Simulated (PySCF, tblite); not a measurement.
# C₇H₁₃NO: Lewis adducts, part 2 of 4

tblite 0.8.0 and PySCF 2.14.0. Atoms count from 0. The steps go on from the part before.

## (7) Harmonic vibrations with GFN2-xTB

The job: settings as JSON, then the geometry in Å.

```
{"job": {"kind": "ir", "xc": "GFN2-xTB", "basis": "xTB"}, "charge": -1, "multiplicity": 1}
C      3.726919    -0.327014    -1.253996
C      2.246054    -0.424206    -1.453431
C      1.373451    -0.405772    -0.407789
O      1.644919    -0.226213     0.812081
N     -0.022878    -0.645166    -0.788173
C     -1.084922    -0.016860    -0.025031
C     -1.147108    -0.696686     1.346157
C     -2.411597    -0.229458    -0.770776
C     -0.846314     1.493164     0.167774
H      3.913832    -0.192194    -0.190176
H      4.173477     0.522283    -1.794875
H      1.894223    -0.585427    -2.468812
H     -0.124547    -0.449710    -1.777993
H     -0.145638    -0.631754     1.768925
H     -1.873200    -0.211018     1.998182
H     -1.410075    -1.745922     1.228511
H     -2.562488    -1.290396    -0.960582
H     -2.406269     0.293737    -1.727303
H     -3.245731     0.145100    -0.177790
H     -1.650956     1.950911     0.744150
H     -0.774821     1.992422    -0.799025
H      0.096459     1.615852     0.694102
H      4.263138    -1.230521    -1.585954
```

The program printed:

```text
mode    cm-1     km/mol
  1      39.6      4.06
  2      93.5      1.41
  3     144.5      3.87
  4     158.3      0.68
  5     191.9     10.48
  6     203.2      0.21
  7     247.4      0.88
  8     259.7     16.31
  9     270.4      8.55
 10     308.0      9.21
 11     311.8      2.51
 12     356.0      5.75
 13     410.3      2.33
 14     439.7      5.14
 15     487.3      3.31
 16     530.3     19.47
 17     606.1     27.30
 18     680.6     25.77
 19     740.2    106.03
 20     807.3     10.01
 21     896.5     12.39
 22     931.9      2.76
 23     948.6      3.35
 24     952.9      1.66
 25     972.6     17.67
 26    1027.8      2.32
 27    1035.8      1.27
 28    1043.3    115.92
 29    1056.3     10.05
 30    1096.3     42.16
 31    1186.3     94.66
 32    1210.5     59.11
 33    1224.0     34.56
 34    1251.4    106.83
 35    1362.6     48.73
 36    1367.3    108.78
 37    1377.9     47.12
 38    1384.9     39.04
 39    1398.4      8.33
 40    1416.4     44.33
 41    1469.8      9.13
 42    1490.1     10.19
 43    1495.9      8.28
 44    1501.6      0.50
 45    1503.4      0.12
 46    1505.0      1.50
 47    1515.7      0.27
 48    1529.3     43.94
 49    1711.8    471.43
 50    2789.7    201.40
 51    2844.3    296.20
 52    2958.9    178.69
 53    2973.6      3.28
 54    2981.3    100.80
 55    2988.7     55.66
 56    2994.1    179.13
 57    2997.6    119.18
 58    3006.1     25.30
 59    3017.2     47.56
 60    3017.6     10.38
 61    3023.1    101.34
 62    3046.7      5.70
 63    3366.4     35.12
ZPE 515.329  H(298)-E 547.829  G(298)-E 422.103 kJ/mol  S 421.69 J/(mol K)
```

The strongest bands and the atoms that carry them (share of the mass-weighted mode):

| cm⁻¹ | km/mol | atoms |
| --- | --- | --- |
| 1043 | 115.9 | N4 17 %, H22 16 %, C2 15 %, H9 11 % |
| 1367 | 108.8 | H12 25 %, C5 11 % |
| 1712 | 471.4 | C2 60 %, C1 25 %, O3 10 % |
| 2790 | 201.4 | H22 52 %, H10 39 % |
| 2844 | 296.2 | H10 54 %, H22 41 % |
| 2959 | 178.7 | H11 92 % |
| 2994 | 179.1 | H20 46 %, H18 38 % |
| 2998 | 119.2 | H18 33 %, H17 28 %, H20 21 % |

## (8) Geometry optimisation at PBE0-D3(BJ)/ma-def2-SVP

This step treats C7H14NO−, `C/C=C(\[O-])NC(C)(C)C`.

The job, as its differences from that of step 7:

```diff
@@ -1,2 +1,2 @@
-{"job": {"kind": "ir", "xc": "GFN2-xTB", "basis": "xTB"}, "charge": -1, "multiplicity": 1}
+{"job": {"xc": "PBE0", "basis": "ma-def2-SVP", "d3": "d3bj", "grid": 1, "kind": "geom"}, "charge": -1, "multiplicity": 1}
 C      3.726919    -0.327014    -1.253996
```

The program printed:

```text
step   0  E = -404.42932341  max force = 0.022597
step   1  E = -404.43277308  max force = 0.004054
step   2  E = -404.43288791  max force = 0.000533
step   3  E = -404.43291209  max force = 0.000790
step   4  E = -404.43292790  max force = 0.000332
step   5  E = -404.43293127  max force = 0.000058
optimisation converged
```

It took 1.7 min on 1 thread of Intel Xeon 6975P-C, shared host; peak memory 1.1 GiB.

Relaxation path:

| step | energy from step 0 (eV) | largest force component (eV/Å) |
| --- | --- | --- |
| 0 | 0.0000 | 1.1620 |
| 1 | -0.0939 | 0.2085 |
| 2 | -0.0970 | 0.0274 |
| 3 | -0.0977 | 0.0406 |
| 4 | -0.0981 | 0.0171 |
| 5 | -0.0982 | 0.0030 |

Close pairs (by a distance rule), those that changed most:

| bond | before (Å) | after (Å) | change (Å) |
| --- | --- | --- | --- |
| C1–C2 | 1.362 | 1.391 | +0.029 |
| C2–N4 | 1.467 | 1.446 | -0.021 |
| C6–H14 | 1.090 | 1.105 | +0.015 |
| C0–H9 | 1.088 | 1.103 | +0.015 |
| C6–H15 | 1.088 | 1.102 | +0.014 |
| C7–H17 | 1.090 | 1.104 | +0.014 |
| C7–H16 | 1.088 | 1.102 | +0.014 |
| C8–H19 | 1.091 | 1.104 | +0.014 |

The final coordinates are the input of the step that follows.

| at the end point | value |
| --- | --- |
| point group (found at 0.08 Å tolerance) | C1 |
| rotational constants (GHz, main isotopes) | 3.222, 0.920, 0.856 |

## (9) Single point (C7H14NO−, C/C=C(\[O-])NC(C)(C)C): wB97X-D3(BJ)/ma-def2-SVP

Geometry: PBE0-D3(BJ)/ma-def2-SVP.

The job: settings as JSON, then the geometry in Å.

```
{"job": {"kind": "sp", "xc": "wB97X", "basis": "ma-def2-SVP", "d3": "d3bj", "grid": 2}, "charge": -1, "multiplicity": 1}
C      3.722741    -0.269350    -1.267676
C      2.248216    -0.389663    -1.473872
C      1.369598    -0.463693    -0.397780
O      1.649348    -0.344896     0.829158
N     -0.012368    -0.724604    -0.732868
C     -1.073357    -0.035531    -0.003204
C     -1.248277    -0.673425     1.378718
C     -2.362457    -0.220941    -0.805642
C     -0.785456     1.466382     0.153192
H      3.911493    -0.153343    -0.187124
H      4.180345     0.607542    -1.773729
H      1.857966    -0.505165    -2.493275
H     -0.139763    -0.619181    -1.734776
H     -0.292408    -0.604492     1.916876
H     -2.050845    -0.170467     1.947187
H     -1.504164    -1.739417     1.267313
H     -2.569628    -1.293051    -0.954760
H     -2.282805     0.255167    -1.798599
H     -3.220016     0.232101    -0.281590
H     -1.598756     1.979563     0.695511
H     -0.671219     1.940698    -0.835687
H      0.156977     1.595614     0.705435
H      4.308646    -1.154163    -1.604424
```

The program printed:

```text
coarse grid: 18432 points
cycle   1  E = -404.8471633623  dE =  1.246e+00  |g| = 8.771e-01  |ddm| = 6.845e+00
cycle   2  E = -404.7730691963  dE =  7.409e-02  |g| = 1.149e+00  |ddm| = 2.407e+01
cycle   3  E = -405.0268433283  dE = -2.538e-01  |g| = 1.267e-01  |ddm| = 2.164e+01
cycle   4  E = -405.0301927419  dE = -3.349e-03  |g| = 5.108e-02  |ddm| = 6.914e-01
cycle   5  E = -405.0308952944  dE = -7.026e-04  |g| = 7.147e-03  |ddm| = 4.372e-01
cycle   6  E = -405.0309237781  dE = -2.848e-05  |g| = 3.327e-03  |ddm| = 1.463e-01
cycle   7  E = -405.0309299374  dE = -6.159e-06  |g| = 1.089e-03  |ddm| = 5.592e-02
final grid: 175864 points
cycle   8  E = -405.0844665488  dE = -3.212e-05  |g| = 5.380e-03  |ddm| = 9.457e-02
cycle   9  E = -405.0844649832  dE =  1.566e-06  |g| = 6.509e-03  |ddm| = 2.709e-02
cycle  10  E = -405.0844728065  dE = -7.823e-06  |g| = 5.165e-04  |ddm| = 1.363e-02
cycle  11  E = -405.0844728896  dE = -8.310e-08  |g| = 2.592e-04  |ddm| = 5.238e-03
cycle  12  E = -405.0844729172  dE = -2.762e-08  |g| = 5.280e-05  |ddm| = 4.229e-03
cycle  13  E = -405.0844729207  dE = -3.459e-09  |g| = 3.437e-05  |ddm| = 2.173e-03
converged SCF energy = -405.0844729207
```

Run time: 24 s. Hardware: 1 thread of Intel Xeon 6975P-C, shared host; peak memory 1.1 GiB.

## (10) Single point (C7H14NO−, C/C=C(\[O-])NC(C)(C)C): wB97X-D3(BJ)/ma-def2-SVP in dichloromethane

Geometry: PBE0-D3(BJ)/ma-def2-SVP.

The job, as its differences from that of step 9:

```diff
@@ -1,2 +1,2 @@
-{"job": {"kind": "sp", "xc": "wB97X", "basis": "ma-def2-SVP", "d3": "d3bj", "grid": 2}, "charge": -1, "multiplicity": 1}
+{"job": {"kind": "sp", "xc": "wB97X", "basis": "ma-def2-SVP", "d3": "d3bj", "grid": 2, "solvent": "dichloromethane"}, "charge": -1, "multiplicity": 1}
 C      3.722741    -0.269350    -1.267676
```

The program printed:

```text
final grid: 175864 points
cycle   1  E = -405.1663426389  dE = -3.870e-03  |g| = 3.852e-02  |ddm| = 1.403e+00
cycle   2  E = -405.1666900767  dE = -3.474e-04  |g| = 3.064e-02  |ddm| = 3.284e-01
cycle   3  E = -405.1668917307  dE = -2.017e-04  |g| = 7.836e-03  |ddm| = 7.410e-02
cycle   4  E = -405.1669134736  dE = -2.174e-05  |g| = 3.638e-03  |ddm| = 5.381e-02
cycle   5  E = -405.1669191309  dE = -5.657e-06  |g| = 7.637e-04  |ddm| = 3.113e-02
cycle   6  E = -405.1669194228  dE = -2.920e-07  |g| = 3.254e-04  |ddm| = 6.740e-03
cycle   7  E = -405.1669194752  dE = -5.243e-08  |g| = 1.196e-04  |ddm| = 2.998e-03
cycle   8  E = -405.1669194877  dE = -1.247e-08  |g| = 3.444e-05  |ddm| = 1.971e-03
cycle   9  E = -405.1669194888  dE = -1.092e-09  |g| = 1.382e-05  |ddm| = 4.374e-04
converged SCF energy = -405.1669194888
```

Wall time 19 s (1 thread of Intel Xeon 6975P-C, shared host); peak memory 1.4 GiB.

## (11) Single point (C7H13NO): wB97X-D3(BJ)/ma-def2-SVP in dichloromethane

Geometry: PBE0-D3(BJ)/ma-def2-SVP.

The job: settings as JSON, then the geometry in Å.

```
{"job": {"kind": "sp", "xc": "wB97X", "basis": "ma-def2-SVP", "d3": "d3bj", "grid": 2, "solvent": "dichloromethane"}, "charge": 0, "multiplicity": 1}
C      3.687499    -0.310078    -1.333610
C      2.374823    -0.426196    -1.540702
C      1.398098    -0.054520    -0.471066
O      1.753636     0.345877     0.626546
N      0.096534    -0.202244    -0.833583
C     -1.066809     0.093095     0.010500
C     -1.038666    -0.784314     1.265277
C     -2.303599    -0.233844    -0.823602
C     -1.072286     1.576058     0.392660
H      4.048881     0.059926    -0.369548
H      4.417542    -0.574261    -2.101663
H      1.987621    -0.793369    -2.497488
H     -0.087066    -0.538807    -1.769309
H     -0.139666    -0.576350     1.860478
H     -1.925799    -0.584318     1.885097
H     -1.040802    -1.850742     0.992302
H     -2.317773    -1.297168    -1.112470
H     -2.343060     0.381136    -1.737151
H     -3.215306    -0.031981    -0.244093
H     -1.954309     1.803361     1.010380
H     -1.109547     2.207814    -0.508021
H     -0.169198     1.830481     0.963305
```

The program printed:

```text
final grid: 170496 points
cycle   1  E = -404.4694163725  dE = -1.470e-03  |g| = 3.383e-02  |ddm| = 5.650e-01
cycle   2  E = -404.4694492528  dE = -3.288e-05  |g| = 3.741e-02  |ddm| = 1.341e-01
cycle   3  E = -404.4697133686  dE = -2.641e-04  |g| = 5.033e-03  |ddm| = 4.862e-02
cycle   4  E = -404.4697246220  dE = -1.125e-05  |g| = 1.719e-03  |ddm| = 2.482e-02
cycle   5  E = -404.4697264818  dE = -1.860e-06  |g| = 5.252e-04  |ddm| = 9.997e-03
cycle   6  E = -404.4697266358  dE = -1.539e-07  |g| = 1.743e-04  |ddm| = 2.326e-03
cycle   7  E = -404.4697266587  dE = -2.292e-08  |g| = 7.413e-05  |ddm| = 1.352e-03
cycle   8  E = -404.4697266611  dE = -2.372e-09  |g| = 1.829e-05  |ddm| = 3.046e-04
converged SCF energy = -404.4697266611
```

It took 16 s on 1 thread of Intel Xeon 6975P-C, shared host; peak memory 1.4 GiB.

## (12) Optimising the geometry with GFN2-xTB

This step treats C7H14NO−, `C=C[C@H]([O-])NC(C)(C)C`.

The job: settings as JSON, then the geometry in Å.

```
{"job": {"kind": "relax", "xc": "GFN2-xTB", "basis": "xTB"}, "charge": -1, "multiplicity": 1}
C      3.703700    -0.316200    -1.338900
C      2.364100    -0.417500    -1.563700
C      1.415500    -0.062100    -0.467900
O      1.751100     0.360500     0.605900
N      0.093300    -0.206100    -0.822200
C     -1.077800     0.091400     0.001700
C     -1.038200    -0.778500     1.254300
C     -2.292200    -0.224800    -0.818600
C     -1.063300     1.569200     0.391400
H      4.039500     0.057200    -0.364200
H      4.410600    -0.578200    -2.108500
H      1.979200    -0.800100    -2.497600
H     -0.098200    -0.536500    -1.752700
H     -0.132200    -0.578300     1.851600
H     -1.933300    -0.567400     1.885600
H     -1.047200    -1.848800     1.013300
H     -2.316600    -1.291000    -1.109500
H     -2.346600     0.369700    -1.740600
H     -3.217400    -0.026100    -0.235700
H     -1.945000     1.806200     1.019200
H     -1.117100     2.220300    -0.502900
H     -0.172200     1.835400     0.962500
H      1.539500     1.014600    -0.745500
```

The program printed:

```text
step      E/eV     max force
  0    -792.52580   12.823
  1    -794.05172    6.437
  2    -794.68469    3.806
  3    -795.39179    1.770
  4    -795.50207    1.470
  5    -795.60712    1.014
  6    -795.67185    0.436
  7    -795.69258    0.547
  8    -795.71749    0.399
  9    -795.73842    0.407
 10    -795.76277    0.360
 11    -795.78515    0.542
 12    -795.80379    0.477
 13    -795.81661    0.275
 14    -795.82636    0.192
 15    -795.83270    0.177
 16    -795.83739    0.177
 17    -795.84189    0.179
 18    -795.84690    0.176
 19    -795.85164    0.215
 20    -795.85525    0.142
 21    -795.85786    0.154
 22    -795.86011    0.120
 23    -795.86243    0.134
 24    -795.86439    0.118
 25    -795.86609    0.103
 26    -795.86772    0.106
 27    -795.86935    0.079
 28    -795.87103    0.099
 29    -795.87290    0.093
 30    -795.87524    0.120
 31    -795.87820    0.138
 32    -795.88138    0.114
 33    -795.88414    0.093
 34    -795.88633    0.111
 35    -795.88824    0.103
 36    -795.89010    0.082
 37    -795.89178    0.080
 38    -795.89314    0.087
 39    -795.89434    0.091
 40    -795.89559    0.098
 41    -795.89697    0.075
 42    -795.89850    0.084
 43    -795.90017    0.108
 44    -795.90193    0.089
 45    -795.90372    0.082
 46    -795.90555    0.078
 47    -795.90728    0.095
 48    -795.90861    0.091
 49    -795.90944    0.061
 50    -795.90991    0.052
 51    -795.91027    0.040
 52    -795.91067    0.048
 53    -795.91116    0.046
 54    -795.91171    0.073
 55    -795.91227    0.057
 56    -795.91287    0.065
 57    -795.91354    0.061
 58    -795.91435    0.066
 59    -795.91520    0.065
 60    -795.91623    0.103
 61    -795.91742    0.110
 62    -795.91885    0.087
 63    -795.92042    0.093
 64    -795.92212    0.097
 65    -795.92382    0.090
 66    -795.92534    0.098
 67    -795.92650    0.144
 68    -795.92754    0.076
 69    -795.92863    0.078
 70    -795.93028    0.099
 71    -795.93127    0.110
 72    -795.93260    0.082
 73    -795.93339    0.066
 74    -795.93387    0.050
 75    -795.93423    0.067
 76    -795.93462    0.067
 77    -795.93532    0.090
 78    -795.93574    0.091
 79    -795.93630    0.071
 80    -795.93667    0.046
 81    -795.93698    0.040
 82    -795.93726    0.074
 83    -795.93755    0.049
 84    -795.93781    0.058
 85    -795.93799    0.030
 86    -795.93812    0.030
 87    -795.93825    0.032
 88    -795.93843    0.033
 89    -795.93860    0.033
 90    -795.93879    0.035
 91    -795.93897    0.033
 92    -795.93917    0.033
 93    -795.93944    0.038
 94    -795.93977    0.048
 95    -795.94009    0.040
 96    -795.94033    0.031
 97    -795.94049    0.036
 98    -795.94065    0.035
 99    -795.94084    0.061
100    -795.94103    0.033
101    -795.94120    0.024
102    -795.94129    0.023
103    -795.94136    0.018
104    -795.94141    0.013
105    -795.94144    0.011
106    -795.94146    0.012
107    -795.94148    0.008
```

Relaxation path: (not every step is listed)

| step | energy from step 0 (eV) | largest force (eV/Å) |
| --- | --- | --- |
| 0 | 0.0000 | 12.8229 |
| 1 | -1.5259 | 6.4373 |
| 2 | -2.1589 | 3.8063 |
| 3 | -2.8660 | 1.7701 |
| 4 | -2.9763 | 1.4697 |
| 5 | -3.0813 | 1.0143 |
| 6 | -3.1460 | 0.4356 |
| 7 | -3.1668 | 0.5471 |
| 8 | -3.1917 | 0.3985 |
| 17 | -3.3161 | 0.1788 |
| 26 | -3.3419 | 0.1063 |
| 35 | -3.3624 | 0.1033 |
| 44 | -3.3761 | 0.0886 |
| 53 | -3.3854 | 0.0459 |
| 62 | -3.3931 | 0.0871 |
| 71 | -3.4055 | 0.1096 |
| 80 | -3.4109 | 0.0456 |
| 89 | -3.4128 | 0.0333 |
| 98 | -3.4149 | 0.0352 |
| 102 | -3.4155 | 0.0233 |
| 103 | -3.4156 | 0.0178 |
| 104 | -3.4156 | 0.0132 |
| 105 | -3.4156 | 0.0109 |
| 106 | -3.4157 | 0.0117 |
| 107 | -3.4157 | 0.0083 |

Distances of close pairs at the start and the end, largest changes first:

| bond | before (Å) | after (Å) | change (Å) |
| --- | --- | --- | --- |
| C2–N4 | 1.376 | 1.555 | +0.179 |
| C2–O3 | 1.202 | 1.283 | +0.081 |
| C2–H22 | 1.119 | 1.171 | +0.052 |
| C1–C2 | 1.492 | 1.538 | +0.046 |
| C0–C1 | 1.362 | 1.318 | -0.044 |
| C5–C7 | 1.499 | 1.539 | +0.040 |
| C6–H14 | 1.115 | 1.090 | -0.025 |
| C7–H18 | 1.111 | 1.090 | -0.021 |

The final coordinates are the input of the step that follows.

## (13) Harmonic vibrations with GFN2-xTB

The job: settings as JSON, then the geometry in Å.

```
{"job": {"kind": "ir", "xc": "GFN2-xTB", "basis": "xTB"}, "charge": -1, "multiplicity": 1}
C      3.484322    -0.820051    -0.974478
C      2.384671    -0.304367    -1.486304
C      1.417368     0.567120    -0.667879
O      1.674442     0.717672     0.579739
N      0.050754    -0.076391    -1.037146
C     -1.028144     0.087757    -0.081178
C     -0.702645    -0.792845     1.128008
C     -2.335039    -0.387529    -0.740040
C     -1.194670     1.545597     0.388340
H      3.705819    -0.639774     0.065077
H      4.189087    -1.423583    -1.536047
H      2.114666    -0.457522    -2.527702
H     -0.230982     0.329143    -1.927060
H      0.288614    -0.484055     1.460876
H     -1.437761    -0.665871     1.923172
H     -0.667008    -1.837879     0.827390
H     -2.201255    -1.389597    -1.143182
H     -2.620894     0.275970    -1.557403
H     -3.143938    -0.404632    -0.009741
H     -1.999872     1.638076     1.118096
H     -1.408891     2.199024    -0.458945
H     -0.249359     1.841935     0.837914
H      1.410174     1.574746    -1.264474
```

The program printed:

```text
mode    cm-1     km/mol
  1      12.9      5.88
  2      64.1      0.90
  3     121.9      2.48
  4     178.6     14.87
  5     208.6      0.30
  6     241.2     12.08
  7     264.3      0.44
  8     279.1      1.35
  9     291.8      5.67
 10     304.0      3.19
 11     326.0      6.16
 12     397.8      7.10
 13     412.0      1.06
 14     435.7      5.22
 15     523.0      8.82
 16     581.4     14.67
 17     652.7     41.09
 18     763.9     79.62
 19     820.1     42.06
 20     832.8     33.59
 21     862.3     27.87
 22     890.7     64.50
 23     931.7      9.40
 24     948.6      3.76
 25     953.0      2.64
 26     982.9     38.19
 27    1010.1     13.16
 28    1021.7      7.39
 29    1029.0      3.48
 30    1035.8      9.42
 31    1186.8     21.40
 32    1215.7    107.88
 33    1222.9    190.60
 34    1262.6      9.09
 35    1268.0     16.00
 36    1312.7    272.63
 37    1352.7     59.78
 38    1364.0     51.45
 39    1377.6     34.67
 40    1382.1     22.90
 41    1391.8     21.65
 42    1408.5    100.46
 43    1469.4      5.81
 44    1489.1      8.52
 45    1496.7      5.69
 46    1502.6      0.90
 47    1505.1      2.78
 48    1516.7      0.36
 49    1694.5      7.67
 50    1993.5    633.65
 51    2965.7      5.46
 52    2968.5    107.10
 53    2973.9    134.44
 54    2978.3     46.34
 55    2984.2    201.78
 56    2986.5     36.40
 57    2993.8    175.63
 58    2996.6    162.78
 59    3015.3      7.55
 60    3020.1     83.66
 61    3024.3     28.76
 62    3098.0     32.45
 63    3310.1     70.09
ZPE 509.051  H(298)-E 541.092  G(298)-E 415.412 kJ/mol  S 421.53 J/(mol K)
```

The strongest bands and the atoms that carry them (share of the mass-weighted mode):

| cm⁻¹ | km/mol | atoms |
| --- | --- | --- |
| 1216 | 107.9 | C5 42 %, H22 10 % |
| 1223 | 190.6 | C5 34 %, H22 29 % |
| 1313 | 272.6 | C2 31 %, O3 22 %, C5 14 % |
| 1994 | 633.6 | H22 94 % |
| 2974 | 134.4 | H19 36 %, H14 18 %, H13 13 % |
| 2984 | 201.8 | H17 41 %, H20 37 % |
| 2994 | 175.6 | H18 54 %, H14 12 %, H13 11 % |
| 2997 | 162.8 | H10 70 %, H11 19 % |

(Part 2 of 4 ends here.)
